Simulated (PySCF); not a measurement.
# TmH6O6 (-3): ligand-field states, part 2 of 2

PySCF 2.14.0. Atoms count from 0. The steps go on from the part before.

### 5 Ligand-field states: state-averaged CASSCF (axial bond length × 1.05) in water

Job settings and geometry (Å):

```
{"job": {"kind": "lf", "basis": {"metal": "x2c-TZVPall", "ligand": "x2c-SVPall"}, "nevpt": true, "solvent": "water", "reuse": true}, "charge": -3, "metal": "Tm", "open_shell": "f12"}
Tm     0.000000     0.000000     0.000000
O      0.000000     0.000000     2.362500
H      0.800000     0.000000     2.902500
O      0.000000     0.000000    -2.362500
H     -0.800000     0.000000    -2.902500
O      2.250000     0.000000     0.000000
H      2.790000     0.800000     0.000000
O     -2.250000     0.000000     0.000000
H     -2.790000    -0.800000     0.000000
O      0.000000     2.250000     0.000000
H      0.000000     2.790000     0.800000
O     -0.000000    -2.250000     0.000000
H     -0.000000    -2.790000    -0.800000
```

Level: state-averaged CASSCF of the metal f shell, SC-NEVPT2 on the averaged canonical orbitals, state-interaction spin-orbit coupling.

The program printed:

```text
basis functions 218, electrons 126, active (12e, 7o)
start from the orbitals of the previous structure
stage 1: DIIS on the effective Fock matrix, level shift 0.30
cycle   1  E = -14015.1137105807  dE = -1.402e+04  max|g| = 1.741e+01
cycle   2  E = -14016.5680491686  dE = -1.454e+00  max|g| = 3.887e-01
cycle   3  E = -14016.5082025239  dE =  5.985e-02  max|g| = 2.040e-01
cycle   4  E = -14016.6041351218  dE = -9.593e-02  max|g| = 1.859e-01
cycle   5  E = -14016.5864091372  dE =  1.773e-02  max|g| = 1.096e-01
cycle   6  E = -14016.6336767237  dE = -4.727e-02  max|g| = 9.437e-02
cycle   7  E = -14016.6308768261  dE =  2.800e-03  max|g| = 6.099e-02
cycle   8  E = -14016.6135995285  dE =  1.728e-02  max|g| = 1.268e-01
cycle   9  E = -14016.5748425273  dE =  3.876e-02  max|g| = 1.482e-01
cycle  10  E = -14016.4711500943  dE =  1.037e-01  max|g| = 1.620e-01
cycle  11  E = -14016.3017116087  dE =  1.694e-01  max|g| = 2.822e-01
cycle  12  E = -14016.2318741424  dE =  6.984e-02  max|g| = 3.404e-01
cycle  13  E = -14016.1795543182  dE =  5.232e-02  max|g| = 3.859e-01
cycle  14  E = -14016.1444416293  dE =  3.511e-02  max|g| = 4.113e-01
cycle  15  E = -14016.1303508092  dE =  1.409e-02  max|g| = 4.138e-01
stage 2: quasi-Newton rotations from the point of smallest gradient
cycle  17  E = -14016.6484230482  dE = -1.755e-02  max|g| = 6.476e-02
cycle  18  E = -14016.6491283456  dE = -7.053e-04  max|g| = 4.915e-02
cycle  19  E = -14016.6499012203  dE = -7.729e-04  max|g| = 1.293e-03
cycle  20  E = -14016.6499064168  dE = -5.196e-06  max|g| = 6.481e-04
cycle  21  E = -14016.6499075259  dE = -1.109e-06  max|g| = 1.042e-04
cycle  22  E = -14016.6499076411  dE = -1.153e-07  max|g| = 4.135e-05
cycle  23  E = -14016.6499076505  dE = -9.368e-09  max|g| = 1.495e-05
cycle  24  E = -14016.6499076517  dE = -1.211e-09  max|g| = 4.984e-06
converged average energy = -14016.6499076517

 mult deg   label        CASSCF/cm-1   NEVPT2/cm-1
   3   1   3Ag                 0.0           0.0
   3   1   3Ag                84.2         134.1
   3   1   3Ag               108.9         152.7
   3   1   3Ag               232.7         331.0
   3   1   3Ag               301.4         444.5
   3   1   3Ag               312.2         448.7
   3   1   3Ag               382.1         512.1
   3   1   3Ag               505.3         677.4
   3   1   3Ag               664.1         926.2
   3   1   3Ag               707.2         963.6
   3   1   3Ag               741.0        1011.8
   3   1   3Ag              8236.2        7472.8
   3   1   3Ag              8264.0        7493.2
   3   1   3Ag              8305.1        7543.9
   3   1   3Ag              8311.4        7562.2
   3   1   3Ag              8350.1        7645.1
   3   1   3Ag              8460.2        7778.5
   3   1   3Ag              8497.9        7834.5
   1   1   1Ag              8921.8        9033.0
   1   1   1Ag              8970.5        9094.9
   1   1   1Ag              9021.4        9189.0
   1   1   1Ag              9568.3        9899.7
   1   1   1Ag              9589.3        9913.0
   1   1   1Ag              9630.1        9989.0
   1   1   1Ag              9659.8       10010.1
   1   1   1Ag              9701.2       10070.0
   1   1   1Ag              9733.4       10080.9
   1   1   1Ag             28055.1       25655.2
   1   1   1Ag             28285.3       25918.3
   1   1   1Ag             28464.2       26213.5
   1   1   1Ag             28539.5       26319.8
   1   1   1Ag             28768.0       26590.0
   1   1   1Ag             33759.7       31107.6
   1   1   1Ag             33760.7       31109.8
   1   1   1Ag             34175.7       31610.9
   1   1   1Ag             34228.4       31683.7
   1   1   1Ag             34271.2       31720.8
   1   1   1Ag             34335.2       31812.8
   1   1   1Ag             34384.5       31900.0
   1   1   1Ag             34469.1       32018.0
   1   1   1Ag             34569.5       32152.9
   1   1   1Ag             34600.7       32210.9
   1   1   1Ag             34617.1       32214.5
   1   1   1Ag             34897.8       32544.9
   1   1   1Ag             34899.8       32549.2
   3   1   3Ag             37275.2       32788.3
   3   1   3Ag             37550.4       33107.9
   3   1   3Ag             37742.8       33334.8
   1   1   1Ag             83146.2       75400.6

spin-orbit levels / cm-1
      0.00  x1  3Ag 0.49 3Ag 0.29 3Ag 0.18
     45.59  x1  3Ag 0.46 3Ag 0.37 3Ag 0.06
     88.90  x1  3Ag 0.44 3Ag 0.28 3Ag 0.15
    201.90  x1  3Ag 0.40 3Ag 0.26 3Ag 0.16
    268.00  x1  3Ag 0.28 3Ag 0.21 3Ag 0.19
    344.07  x1  3Ag 0.37 3Ag 0.22 3Ag 0.18
    391.44  x1  3Ag 0.34 3Ag 0.25 3Ag 0.16
    407.99  x1  3Ag 0.43 3Ag 0.19 3Ag 0.14
    555.57  x1  3Ag 0.25 3Ag 0.22 3Ag 0.17
    717.52  x1  3Ag 0.44 3Ag 0.30 3Ag 0.22
    771.64  x1  3Ag 0.44 3Ag 0.27 3Ag 0.20
    826.37  x1  3Ag 0.47 3Ag 0.33 3Ag 0.12
    853.34  x1  3Ag 0.50 3Ag 0.28 3Ag 0.13
   6427.61  x1  1Ag 0.33 3Ag 0.20 3Ag 0.16
   6463.98  x1  1Ag 0.32 3Ag 0.24 3Ag 0.14
   6518.76  x1  1Ag 0.32 3Ag 0.18 3Ag 0.12
   6840.67  x1  1Ag 0.23 3Ag 0.17 3Ag 0.11
   6865.72  x1  3Ag 0.20 1Ag 0.16 3Ag 0.12
   6895.60  x1  1Ag 0.26 3Ag 0.13 3Ag 0.13
   6913.59  x1  1Ag 0.19 3Ag 0.17 3Ag 0.13
   6941.26  x1  3Ag 0.24 3Ag 0.21 1Ag 0.12
   7003.98  x1  1Ag 0.24 3Ag 0.22 3Ag 0.22
   8281.12  x1  3Ag 0.50 3Ag 0.35 3Ag 0.05
   8306.46  x1  3Ag 0.52 3Ag 0.14 3Ag 0.13
   8372.09  x1  3Ag 0.34 3Ag 0.26 3Ag 0.12
   8460.95  x1  3Ag 0.32 3Ag 0.18 3Ag 0.13
   8512.40  x1  3Ag 0.19 3Ag 0.18 3Ag 0.17
   8543.37  x1  3Ag 0.38 3Ag 0.17 3Ag 0.11
   8608.14  x1  3Ag 0.30 3Ag 0.23 3Ag 0.17
   8796.99  x1  3Ag 0.32 3Ag 0.24 3Ag 0.17
```

It took 44 s on 1 thread of Arm Neoverse V1, shared host; peak memory 0.68 GiB.

Warnings kept with the result: spin Hamiltonian not valid, low-lying orbital states.

In short:

| quantity | value |
| --- | --- |
| spin-orbit constant ζ | 2634 cm⁻¹ |

Powder susceptibility:

```
T (K)  χT (cm³ K/mol)  μ(eff)
    2           0.326    1.61
   20           3.064    4.95
  100           5.989    6.92
  300           6.808    7.38
```

### 6 Ligand-field states: state-averaged CASSCF (axial bond length × 1.1) in water

Settings changed since step 5:

```diff
@@ -2,6 +2,6 @@
 Tm     0.000000     0.000000     0.000000
-O      0.000000     0.000000     2.362500
-H      0.800000     0.000000     2.902500
-O      0.000000     0.000000    -2.362500
-H     -0.800000     0.000000    -2.902500
+O      0.000000     0.000000     2.475000
+H      0.800000     0.000000     3.015000
+O      0.000000     0.000000    -2.475000
+H     -0.800000     0.000000    -3.015000
 O      2.250000     0.000000     0.000000
```

With the program's defaults for keys left out, this is: state-averaged CASSCF of the metal f shell, SC-NEVPT2 on the averaged canonical orbitals, state-interaction spin-orbit coupling.

The program printed:

```text
basis functions 218, electrons 126, active (12e, 7o)
start from the orbitals of the previous structure
stage 1: DIIS on the effective Fock matrix, level shift 0.30
cycle   1  E = -14016.4166543226  dE = -1.402e+04  max|g| = 1.169e+01
cycle   2  E = -14016.6266446722  dE = -2.100e-01  max|g| = 1.433e-01
cycle   3  E = -14016.4730389972  dE =  1.536e-01  max|g| = 2.295e-01
cycle   4  E = -14016.3688325957  dE =  1.042e-01  max|g| = 2.430e-01
cycle   5  E = -14015.9661065660  dE =  4.027e-01  max|g| = 5.392e-01
cycle   6  E = -14015.8402078592  dE =  1.259e-01  max|g| = 6.218e-01
cycle   7  E = -14015.0429110530  dE =  7.973e-01  max|g| = 9.589e-01
cycle   8  E = -14014.8494084975  dE =  1.935e-01  max|g| = 9.396e-01
cycle   9  E = -14015.0886204643  dE = -2.392e-01  max|g| = 9.569e-01
cycle  10  E = -14015.2580114816  dE = -1.694e-01  max|g| = 9.513e-01
cycle  11  E = -14015.4668231294  dE = -2.088e-01  max|g| = 7.842e-01
cycle  12  E = -14015.4993268120  dE = -3.250e-02  max|g| = 6.706e-01
cycle  13  E = -14015.4746088271  dE =  2.472e-02  max|g| = 7.403e-01
cycle  14  E = -14015.5357719930  dE = -6.116e-02  max|g| = 7.748e-01
cycle  15  E = -14016.0415609293  dE = -5.058e-01  max|g| = 3.258e-01
stage 2: quasi-Newton rotations from the point of smallest gradient
cycle  17  E = -14016.6427281715  dE = -1.608e-02  max|g| = 1.924e-02
cycle  18  E = -14016.6430531272  dE = -3.250e-04  max|g| = 9.982e-03
cycle  19  E = -14016.6431124036  dE = -5.928e-05  max|g| = 6.704e-03
cycle  20  E = -14016.6431287513  dE = -1.635e-05  max|g| = 1.047e-03
cycle  21  E = -14016.6431303753  dE = -1.624e-06  max|g| = 4.563e-04
cycle  22  E = -14016.6431307240  dE = -3.487e-07  max|g| = 4.994e-05
cycle  23  E = -14016.6431307448  dE = -2.083e-08  max|g| = 2.341e-05
cycle  24  E = -14016.6431307480  dE = -3.196e-09  max|g| = 6.835e-06
converged average energy = -14016.6431307480

 mult deg   label        CASSCF/cm-1   NEVPT2/cm-1
   3   1   3Ag                 0.0           0.0
   3   1   3Ag                66.6         120.9
   3   1   3Ag               115.9         179.1
   3   1   3Ag               179.1         281.3
   3   1   3Ag               254.9         329.5
   3   1   3Ag               336.6         450.7
   3   1   3Ag               471.4         600.2
   3   1   3Ag               616.1         792.8
   3   1   3Ag               749.0         992.8
   3   1   3Ag               813.6        1059.9
   3   1   3Ag               847.2        1108.8
   3   1   3Ag              8257.9        7492.4
   3   1   3Ag              8276.5        7533.3
   3   1   3Ag              8337.4        7550.1
   3   1   3Ag              8329.1        7586.6
   3   1   3Ag              8365.7        7623.6
   3   1   3Ag              8559.7        7868.5
   3   1   3Ag              8599.8        7931.9
   1   1   1Ag              8962.9        9063.3
   1   1   1Ag              9048.5        9175.0
   1   1   1Ag              9094.6        9261.1
   1   1   1Ag              9571.2        9881.7
   1   1   1Ag              9594.2        9899.1
   1   1   1Ag              9666.7       10016.0
   1   1   1Ag              9705.0       10046.0
   1   1   1Ag              9746.3       10108.5
   1   1   1Ag              9770.6       10112.4
   1   1   1Ag             28009.0       25600.6
   1   1   1Ag             28388.8       26101.3
   1   1   1Ag             28502.7       26167.9
   1   1   1Ag             28529.7       26294.1
   1   1   1Ag             28931.3       26766.1
   1   1   1Ag             33509.2       30813.8
   1   1   1Ag             33510.2       30816.4
   1   1   1Ag             34149.1       31614.3
   1   1   1Ag             34176.1       31665.7
   1   1   1Ag             34385.3       31846.4
   1   1   1Ag             34468.4       31976.9
   1   1   1Ag             34510.3       32019.0
   1   1   1Ag             34625.6       32146.9
   1   1   1Ag             34652.6       32191.5
   1   1   1Ag             34756.4       32359.7
   1   1   1Ag             34771.6       32381.7
   3   1   3Ag             37145.6       32631.5
   1   1   1Ag             35049.7       32696.3
   1   1   1Ag             35050.3       32697.9
   3   1   3Ag             37697.4       33267.7
   3   1   3Ag             37884.9       33490.3
   1   1   1Ag             83213.7       75472.6

spin-orbit levels / cm-1
      0.00  x1  3Ag 0.48 3Ag 0.37 3Ag 0.13
     22.07  x1  3Ag 0.45 3Ag 0.40 3Ag 0.06
    115.94  x1  3Ag 0.46 3Ag 0.20 3Ag 0.19
    168.24  x1  3Ag 0.46 3Ag 0.34 3Ag 0.10
    220.15  x1  3Ag 0.29 3Ag 0.22 3Ag 0.18
    267.49  x1  3Ag 0.39 3Ag 0.30 3Ag 0.13
    397.93  x1  3Ag 0.33 3Ag 0.30 3Ag 0.15
    489.03  x1  3Ag 0.38 3Ag 0.33 3Ag 0.20
    625.02  x1  3Ag 0.45 3Ag 0.19 3Ag 0.15
    812.22  x1  3Ag 0.48 3Ag 0.30 3Ag 0.18
    874.37  x1  3Ag 0.49 3Ag 0.25 3Ag 0.21
    948.95  x1  3Ag 0.51 3Ag 0.35 3Ag 0.11
    972.85  x1  3Ag 0.51 3Ag 0.32 3Ag 0.13
   6459.34  x1  1Ag 0.33 3Ag 0.20 3Ag 0.16
   6524.51  x1  1Ag 0.32 3Ag 0.15 3Ag 0.13
   6569.71  x1  1Ag 0.32 3Ag 0.27 3Ag 0.11
   6860.29  x1  1Ag 0.19 3Ag 0.18 3Ag 0.15
   6907.76  x1  1Ag 0.26 3Ag 0.25 3Ag 0.13
   6927.71  x1  1Ag 0.28 3Ag 0.18 3Ag 0.17
   6944.14  x1  1Ag 0.25 3Ag 0.15 3Ag 0.12
   6976.07  x1  3Ag 0.26 3Ag 0.24 1Ag 0.23
   7030.96  x1  3Ag 0.23 3Ag 0.23 1Ag 0.19
   8273.10  x1  3Ag 0.46 3Ag 0.21 3Ag 0.13
   8279.95  x1  3Ag 0.63 3Ag 0.09 3Ag 0.08
   8366.39  x1  3Ag 0.46 3Ag 0.15 3Ag 0.14
   8388.13  x1  3Ag 0.36 3Ag 0.16 3Ag 0.11
   8508.49  x1  3Ag 0.24 3Ag 0.23 3Ag 0.12
   8560.35  x1  3Ag 0.35 3Ag 0.23 3Ag 0.12
   8675.96  x1  3Ag 0.31 3Ag 0.21 3Ag 0.15
   8899.10  x1  3Ag 0.39 3Ag 0.22 3Ag 0.12
```

Run time: 43 s. Hardware: 1 thread of Arm Neoverse V1, shared host; peak memory 0.67 GiB.

Warnings kept with the result: spin Hamiltonian not valid, low-lying orbital states.

In short:

| quantity | value |
| --- | --- |
| spin-orbit constant ζ | 2635 cm⁻¹ |

Powder susceptibility:

```
T (K)  χT (cm³ K/mol)  μ(eff)
    2           0.642    2.27
   20           4.380    5.92
  100           6.222    7.05
  300           6.854    7.40
```

### 7 The runs side by side

From the NEVPT2 states (cm⁻¹; the spread is that of the fitted one-electron ligand-field levels):

```csv
step,setting,ground state,next state,orbital spread,ζ,"μ(eff), 300 K"
2,as given,3Ag,3Eg at 141,806,2633,7.35
3,axial bond length × 0.9,3Ag,3Ag at 142,1529,2630,7.25
4,axial bond length × 0.95,3Ag,3Ag at 138,1099,2632,7.31
5,axial bond length × 1.05,3Ag,3Ag at 134,892,2634,7.38
6,axial bond length × 1.1,3Ag,3Ag at 121,999,2635,7.40
```

### 8 Results

This closing draws on all 2 parts.

```
                                                                 quantity       value
           spin-orbit constant ζ (step 2, state-averaged CASSCF in water)   2633 cm⁻¹
        ground multiplicity, μ(eff) at 300 K (step 2, 6 donors at 2.25 Å)  3, 7.35 μB
ground multiplicity, μ(eff) at 300 K (step 3, 6 donors at 2.02 to 2.25 Å)  3, 7.25 μB
ground multiplicity, μ(eff) at 300 K (step 4, 6 donors at 2.14 to 2.25 Å)  3, 7.31 μB
ground multiplicity, μ(eff) at 300 K (step 5, 6 donors at 2.25 to 2.36 Å)  3, 7.38 μB
ground multiplicity, μ(eff) at 300 K (step 6, 6 donors at 2.25 to 2.48 Å)  3, 7.40 μB
```

In step 2, χT goes from 0.23 at 2 K to 6.75 cm³ K/mol at 300 K, as higher levels fill or mix in. The spread of the ligand-field levels runs from 806 cm⁻¹ (as given) to 1529 cm⁻¹ (axial bond length × 0.9); μ(eff) at 300 K: 7.25 to 7.40 μB.
